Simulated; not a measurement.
# Se(CCH)2 (C₄H₂Se): an energy map over bond length Se1–C2 and angle C5–Se1–C2

How does the energy of Se(CCH)2 (C4H2Se) change over two coordinates at once? A grid of runs gives the map.

Computed with an electronic-structure code. Level: RKS wB97X-V/def2-SVP.

**1. Starting geometry**

7 atoms, charge 0, spin multiplicity 1.

Atoms are counted from 1 here; the program's logs count them from 0.

Bond lengths: Se1–C2 1.840 Å, Se1–C5 1.840 Å, C2–C3 1.227 Å, C3–H4 1.082 Å, C5–C6 1.227 Å, C6–H7 1.082 Å. Angles: C2–Se1–C5 99.4°, Se1–C2–C3 175.8°, C2–C3–H4 179.4°, Se1–C5–C6 175.8°, C5–C6–H7 179.4°.

As a file:

```
Se    0.0001    0.0305   -1.6168
C     1.4034   -0.0060   -0.4276
C     2.3946   -0.0296    0.2947
H     3.2620   -0.0505    0.9404
C    -1.4033    0.0221   -0.4272
C    -2.3947    0.0185    0.2953
H    -3.2622    0.0150    0.9411
```

This geometry comes from a loose relaxation at PBE in a small basis, which is not shown.

**2. Geometry optimisation**

input.yaml

```yaml
crystal:
  periodic: [false, false, false]
  atoms:
    - { symbol: Se, position_ang: [0.000104, 0.030512, -1.616775] }
    - { symbol: C, position_ang: [1.403406, -0.005958, -0.427555] }
    - { symbol: C, position_ang: [2.394624, -0.029612, 0.29472] }
    - { symbol: H, position_ang: [3.262046, -0.050545, 0.94036] }
    - { symbol: C, position_ang: [-1.403341, 0.022098, -0.427206] }
    - { symbol: C, position_ang: [-2.394655, 0.018472, 0.295315] }
    - { symbol: H, position_ang: [-3.262184, 0.015033, 0.94114] }
basis:
  gaussian: { orbitals: def2-SVP }
hamiltonian:
  xc: { name: wB97X-V }
output:
  forces: true
relax:
  f_tol: 0.003
  max_steps: 120
```

Command:

```bash
> dft run input.yaml --threads 1 --pin off --max-ram 2560MiB --backend cpu --events-out ev --progress --plain --runs-dir out
```

Output, shortened:

```text
Warning: RAYON_NUM_THREADS=1 ignored (pool sized by the plan → 1); use --threads N
[...]
Functional definition: wB97X-V
[...]
      + integral(e_c_pw_opposite_spin*poly(b97_u_opposite, cos0, cos1)) + vv10(b, c)
1094 factors; integrals over basis functions are off by at most 2.4e-4 eV
307 factors; integrals over basis functions are off by at most 4.2e-7 eV
[...]
mean field -69506.90254284 eV, -2554.3315549786 hartree, gradient 8.0e-5 eV, S^2 0.000000; 0 other end points of the search recorded, 0 dependent functions left out
[...]
reference -69506.90254131 eV, -2554.3315549225 hartree; 30, 30 occupied and 68, 68 virtual orbitals, 1094 factors
relax step   1: F+E_penalty+E_count = -69506.90254284 eV  Δ(F+E_penalty+E_count) = +0.000e0 eV  max|allowed force component| = 1.199e0 eV/Å  Δτ_max = 0.0000 Å  (28 SCF iters, accepted)
[...]
relax step   4: F+E_penalty+E_count = -69506.92816892 eV  Δ(F+E_penalty+E_count) = -4.957e-5 eV  max|allowed force component| = 3.501e-3 eV/Å  Δτ_max = 0.0058 Å  (36 SCF iters, accepted)
[...]
relax step   5: F+E_penalty+E_count = -69506.92818252 eV  Δ(F+E_penalty+E_count) = -1.359e-5 eV  max|allowed force component| = 1.575e-3 eV/Å  Δτ_max = 0.0053 Å  (35 SCF iters, accepted)
1094 factors; integrals over basis functions are off by at most 2.4e-4 eV
307 factors; integrals over basis functions are off by at most 4.2e-7 eV
mean field -69506.92818252 eV, -2554.3324972194 hartree, gradient 2.5e-5 eV, S^2 0.000000; 1 other end points of the search recorded, 0 dependent functions left out
[...]
reference -69506.92818099 eV, -2554.3324971634 hartree; 30, 30 occupied and 68, 68 virtual orbitals, 1094 factors
Total energy: -69506.92818099 eV, -2554.3324971634 hartree
Atom 0 at     0.000111     0.030762    -1.629824 Å, force     0.000000    -0.000009     0.000380 eV/Å
Atom 1 at     1.394022    -0.005874    -0.430892 Å, force    -0.000632     0.000026     0.000630 eV/Å
Atom 2 at     2.362903    -0.029319     0.296090 Å, force     0.001560    -0.000017    -0.001575 eV/Å
Atom 3 at     3.219570    -0.050247     0.948865 Å, force    -0.001332     0.000008     0.000757 eV/Å
Atom 4 at    -1.393962     0.022132    -0.430550 Å, force     0.000622    -0.000043     0.000615 eV/Å
Atom 5 at    -2.362945     0.018132     0.296662 Å, force    -0.001548     0.000069    -0.001554 eV/Å
Atom 6 at    -3.219699     0.014415     0.949648 Å, force     0.001330    -0.000034     0.000747 eV/Å
Dipole moment:    -0.000007    -0.002021     0.107092 e Å
```

It took 42 s on 1 thread of Intel Xeon Platinum 8488C (Sapphire Rapids), shared host; peak memory 0.32 GiB.

Along the way:

| step | energy from step 1 (eV) | largest force component (eV/Å) |
| --- | --- | --- |
| 1 | 0.0000 | 1.1987 |
| 2 | -0.0254 | 0.1057 |
| 3 | -0.0256 | 0.0127 |
| 4 | -0.0256 | 0.0035 |
| 5 | -0.0256 | 0.0016 |

Close pairs (by a distance rule), those that changed most:

| bond | before (Å) | after (Å) | change (Å) |
| --- | --- | --- | --- |
| C2–C3 | 1.227 | 1.212 | -0.015 |
| C5–C6 | 1.227 | 1.212 | -0.015 |
| C3–H4 | 1.082 | 1.077 | -0.004 |
| C6–H7 | 1.082 | 1.077 | -0.004 |
| Se1–C2 | 1.840 | 1.839 | -0.001 |
| Se1–C5 | 1.840 | 1.839 | -0.001 |

**3. Setting up the map**

First coordinate, bond length Se1–C2: 9 values from 1.618 to 2.299 Å. Second coordinate, angle C5–Se1–C2: 9 values from 73.6 to 123.6 °.

Nothing else is relaxed (all other coordinates rigid). Energies count from the relaxed molecule at the same level.

Of the runs on the grid, 3 are shown in the steps below; the others differ only in the two coordinates.

**4. Grid point bond length Se1–C2 = 1.873 Å, angle C5–Se1–C2 = 98.6°**

input.yaml

```yaml
crystal:
  periodic: [false, false, false]
  atoms:
    - { symbol: Se, position_ang: [0.000111, 0.030762, -1.629824] }
    - { symbol: C, position_ang: [1.419824, -0.006552, -0.408698] }
    - { symbol: C, position_ang: [2.388706, -0.029997, 0.318283] }
    - { symbol: H, position_ang: [3.245372, -0.050925, 0.971059] }
    - { symbol: C, position_ang: [-1.394194, 0.022139, -0.43082] }
    - { symbol: C, position_ang: [-2.363318, 0.018144, 0.296205] }
    - { symbol: H, position_ang: [-3.220198, 0.014431, 0.949025] }
basis:
  gaussian: { orbitals: def2-SVP }
hamiltonian:
  xc: { name: wB97X-V }
output:
  forces: true
```

Command:

```bash
> dft run input.yaml --threads 1 --pin off --max-ram 2560MiB --backend cpu --events-out ev --progress --plain --runs-dir out
```

Output, shortened:

```text
Warning: RAYON_NUM_THREADS=1 ignored (pool sized by the plan → 1); use --threads N
[...]
[... 1 set-up line as earlier in the session ...]
[...]
      + integral(e_c_pw_opposite_spin*poly(b97_u_opposite, cos0, cos1)) + vv10(b, c)
993 factors; integrals over basis functions are off by at most 1.3e-3 eV
208 factors; integrals over basis functions are off by at most 1.2e-5 eV
[...]
mean field -69506.91471159 eV, -2554.3320021720 hartree, gradient 4.0e-5 eV, S^2 0.000000; 0 other end points of the search recorded, 0 dependent functions left out
[...]
reference -69506.91471006 eV, -2554.3320021159 hartree; 30, 30 occupied and 68, 68 virtual orbitals, 993 factors
Total energy: -69506.91471006 eV, -2554.3320021159 hartree
Atom 0 at     0.000111     0.030762    -1.629824 Å, force     0.552436    -0.014896     0.495027 eV/Å
Atom 1 at     1.419824    -0.006552    -0.408698 Å, force    -0.563447     0.014482    -0.465637 eV/Å
Atom 2 at     2.388706    -0.029997     0.318283 Å, force    -0.032141     0.000775    -0.025570 eV/Å
Atom 3 at     3.245372    -0.050925     0.971059 Å, force    -0.000410    -0.000043     0.002967 eV/Å
Atom 4 at    -1.394194     0.022139    -0.430820 Å, force     0.049263    -0.000376    -0.007620 eV/Å
Atom 5 at    -2.363318     0.018144     0.296205 Å, force    -0.005719     0.000061     0.001116 eV/Å
Atom 6 at    -3.220198     0.014431     0.949025 Å, force     0.000019    -0.000002    -0.000283 eV/Å
Dipole moment:    -0.009958    -0.001831     0.102323 e Å
```

It took 7.9 s on 1 thread of Intel Xeon Platinum 8488C (Sapphire Rapids), shared host; peak memory 0.28 GiB.

On the map this point reads 0.31 kcal/mol.

**5. Point bond length Se1–C2 = 2.129 Å, angle C5–Se1–C2 = 98.6°**

input.yaml

```yaml
crystal:
  periodic: [false, false, false]
  atoms:
    - { symbol: Se, position_ang: [0.000111, 0.030762, -1.629824] }
    - { symbol: C, position_ang: [1.61387, -0.011652, -0.241796] }
    - { symbol: C, position_ang: [2.582751, -0.035097, 0.485185] }
    - { symbol: H, position_ang: [3.439418, -0.056025, 1.137961] }
    - { symbol: C, position_ang: [-1.394194, 0.022139, -0.43082] }
    - { symbol: C, position_ang: [-2.363318, 0.018144, 0.296205] }
    - { symbol: H, position_ang: [-3.220198, 0.014431, 0.949025] }
basis:
  gaussian: { orbitals: def2-SVP }
hamiltonian:
  xc: { name: wB97X-V }
output:
  forces: true
```

Command:

```bash
> dft run input.yaml --threads 1 --pin off --max-ram 2560MiB --backend cpu --events-out ev --progress --plain --runs-dir out
```

Output, shortened:

```text
Warning: RAYON_NUM_THREADS=1 ignored (pool sized by the plan → 1); use --threads N
[...]
[... 1 set-up line as earlier in the session ...]
[...]
      + integral(e_c_pw_opposite_spin*poly(b97_u_opposite, cos0, cos1)) + vv10(b, c)
993 factors; integrals over basis functions are off by at most 1.3e-3 eV
209 factors; integrals over basis functions are off by at most 1.3e-5 eV
[...]
mean field -69506.25738547 eV, -2554.3078458825 hartree, gradient 8.4e-5 eV, S^2 0.000000; 0 other end points of the search recorded, 0 dependent functions left out
[...]
reference -69506.25738391 eV, -2554.3078458254 hartree; 30, 30 occupied and 68, 68 virtual orbitals, 993 factors
Total energy: -69506.25738391 eV, -2554.3078458254 hartree
Atom 0 at     0.000111     0.030762    -1.629824 Å, force     2.554992    -0.072205     2.465354 eV/Å
Atom 1 at     1.613870    -0.011652    -0.241796 Å, force    -2.722635     0.070431    -2.280694 eV/Å
Atom 2 at     2.582751    -0.035097     0.485185 Å, force    -0.129838     0.002953    -0.088937 eV/Å
Atom 3 at     3.439418    -0.056025     1.137961 Å, force     0.003885    -0.000299     0.014329 eV/Å
Atom 4 at    -1.394194     0.022139    -0.430820 Å, force     0.359214    -0.000770    -0.151674 eV/Å
Atom 5 at    -2.363318     0.018144     0.296205 Å, force    -0.056555    -0.000265     0.045397 eV/Å
Atom 6 at    -3.220198     0.014431     0.949025 Å, force    -0.009063     0.000155    -0.003775 eV/Å
Dipole moment:    -0.113361     0.000127     0.053643 e Å
```

Wall time 7.7 s (1 thread of Intel Xeon Platinum 8488C (Sapphire Rapids), shared host); peak memory 0.28 GiB.

On the map this point reads 15.5 kcal/mol.

**6. The run at bond length Se1–C2 = 2.214 Å, angle C5–Se1–C2 = 123.6°**

input.yaml

```yaml
crystal:
  periodic: [false, false, false]
  atoms:
    - { symbol: Se, position_ang: [0.000111, 0.030762, -1.629824] }
    - { symbol: C, position_ang: [1.678299, -0.013345, -0.186379] }
    - { symbol: C, position_ang: [2.64718, -0.03679, 0.540602] }
    - { symbol: H, position_ang: [3.503847, -0.057719, 1.193378] }
    - { symbol: C, position_ang: [-1.770232, 0.039157, -1.132244] }
    - { symbol: C, position_ang: [-2.955773, 0.046351, -0.882795] }
    - { symbol: H, position_ang: [-4.00823, 0.052591, -0.653174] }
basis:
  gaussian: { orbitals: def2-SVP }
hamiltonian:
  xc: { name: wB97X-V }
output:
  forces: true
```

Command:

```bash
> dft run input.yaml --threads 1 --pin off --max-ram 2560MiB --backend cpu --events-out ev --progress --plain --runs-dir out
```

Output, shortened:

```text
Warning: RAYON_NUM_THREADS=1 ignored (pool sized by the plan → 1); use --threads N
[...]
[... 1 set-up line as earlier in the session ...]
[...]
      + integral(e_c_pw_opposite_spin*poly(b97_u_opposite, cos0, cos1)) + vv10(b, c)
993 factors; integrals over basis functions are off by at most 1.3e-3 eV
209 factors; integrals over basis functions are off by at most 2.2e-5 eV
[...]
mean field -69505.38351506 eV, -2554.2757317376 hartree, gradient 3.8e-5 eV, S^2 0.000000; 0 other end points of the search recorded, 0 dependent functions left out
[...]
reference -69505.38351349 eV, -2554.2757316798 hartree; 30, 30 occupied and 68, 68 virtual orbitals, 993 factors
Total energy: -69505.38351349 eV, -2554.2757316798 hartree
Atom 0 at     0.000111     0.030762    -1.629824 Å, force     2.669250    -0.036016     0.487436 eV/Å
Atom 1 at     1.678299    -0.013345    -0.186379 Å, force    -3.446283     0.063147    -1.509849 eV/Å
Atom 2 at     2.647180    -0.036790     0.540602 Å, force    -0.083002     0.001580    -0.041163 eV/Å
Atom 3 at     3.503847    -0.057719     1.193378 Å, force     0.058611     0.000186    -0.040428 eV/Å
Atom 4 at    -1.770232     0.039157    -1.132244 Å, force     1.110757    -0.031701     1.087113 eV/Å
Atom 5 at    -2.955773     0.046351    -0.882795 Å, force    -0.272688     0.000955     0.095662 eV/Å
Atom 6 at    -4.008230     0.052591    -0.653174 Å, force    -0.036647     0.001849    -0.078772 eV/Å
Dipole moment:    -0.221939     0.000971     0.066671 e Å
```

Run time: 7.6 s. Hardware: 1 thread of Intel Xeon Platinum 8488C (Sapphire Rapids), shared host; peak memory 0.27 GiB.

On the map this point reads 35.6 kcal/mol.

**7. All points together**

81 points were computed. Energies in kcal/mol, from the relaxed molecule at the same level:

```csv
"angle C5–Se1–C2 (°) ↓, bond length Se1–C2 (Å) →",1.618,1.703,1.788,1.873,1.958,2.044,2.129,2.214,2.299
123.6,31.5,19.2,14.2,14.1,17.1,22.3,28.6,35.6,42.9
117.3,25.9,13.4,8.4,8.3,11.5,16.8,23.3,30.6,38.2
111.1,22.1,9.4,4.2,4.0,7.2,12.7,19.4,26.8,34.6
104.8,20.0,7.0,1.6,1.3,4.5,9.9,16.7,24.2,32.2
98.6,20.0,6.5,0.8,0.3,3.3,8.7,15.5,23.0,31.0
92.3,22.1,8.1,2.0,1.2,4.0,9.2,15.8,23.3,31.3
86.1,26.6,12.0,5.4,4.2,6.6,11.6,18.0,25.3,33.1
79.8,33.9,18.6,11.3,9.5,11.6,16.1,22.2,29.3,36.8
73.6,44.0,27.8,19.8,17.4,18.9,22.9,28.6,35.3,42.5
```

The dipole moment (D) at each point:

| angle C5–Se1–C2 (°) ↓, bond length Se1–C2 (Å) → | 1.618 | 1.703 | 1.788 | 1.873 | 1.958 | 2.044 | 2.129 | 2.214 | 2.299 |
| --- | --- | --- | --- | --- | --- | --- | --- | --- | --- |
| 123.6 | 1.07 | 1.05 | 1.00 | 0.94 | 0.89 | 0.89 | 0.96 | 1.11 | 1.33 |
| 117.3 | 0.98 | 0.95 | 0.90 | 0.84 | 0.80 | 0.80 | 0.88 | 1.03 | 1.25 |
| 111.1 | 0.88 | 0.85 | 0.80 | 0.74 | 0.69 | 0.70 | 0.79 | 0.95 | 1.17 |
| 104.8 | 0.77 | 0.73 | 0.68 | 0.62 | 0.58 | 0.60 | 0.70 | 0.86 | 1.08 |
| 98.6 | 0.64 | 0.60 | 0.55 | 0.49 | 0.46 | 0.49 | 0.60 | 0.77 | 0.99 |
| 92.3 | 0.49 | 0.46 | 0.41 | 0.36 | 0.34 | 0.38 | 0.50 | 0.68 | 0.89 |
| 86.1 | 0.34 | 0.32 | 0.27 | 0.22 | 0.21 | 0.28 | 0.41 | 0.59 | 0.79 |
| 79.8 | 0.20 | 0.18 | 0.14 | 0.10 | 0.11 | 0.21 | 0.34 | 0.51 | 0.69 |
| 73.6 | 0.08 | 0.07 | 0.04 | 0.02 | 0.09 | 0.19 | 0.31 | 0.45 | 0.60 |

**8. Summary of results**

```
               quantity                                                                                                                                                      value
           lowest point                                                                                       bond length Se1–C2 = 1.873 Å, angle C5–Se1–C2 = 98.6°, 0.31 kcal/mol
 highest computed point                                                                      bond length Se1–C2 = 1.618 Å, angle C5–Se1–C2 = 73.6°, 43.7 kcal/mol above the lowest
      dipole moment (D)  0.02 at bond length Se1–C2 = 1.873 Å, angle C5–Se1–C2 = 73.6° to 1.33 at bond length Se1–C2 = 2.299 Å, angle C5–Se1–C2 = 123.6°; 0.49 at the lowest point
time for the whole task                                                                                                                            12 min on 1 thread, shared host
```

In words: The lowest computed point is at bond length Se1–C2 = 1.873 Å, angle C5–Se1–C2 = 98.6°, 0.31 kcal/mol from the relaxed molecule at the same level. The grid is coarse, so the lowest point of the scanned range may lie between grid points; coordinates that were held can hide deeper minima. No other kind of well shows on this grid. The highest computed point, bond length Se1–C2 = 1.618 Å, angle C5–Se1–C2 = 73.6°, lies 43.7 kcal/mol above the lowest. Round the minimum the two coordinates are nearly uncoupled.
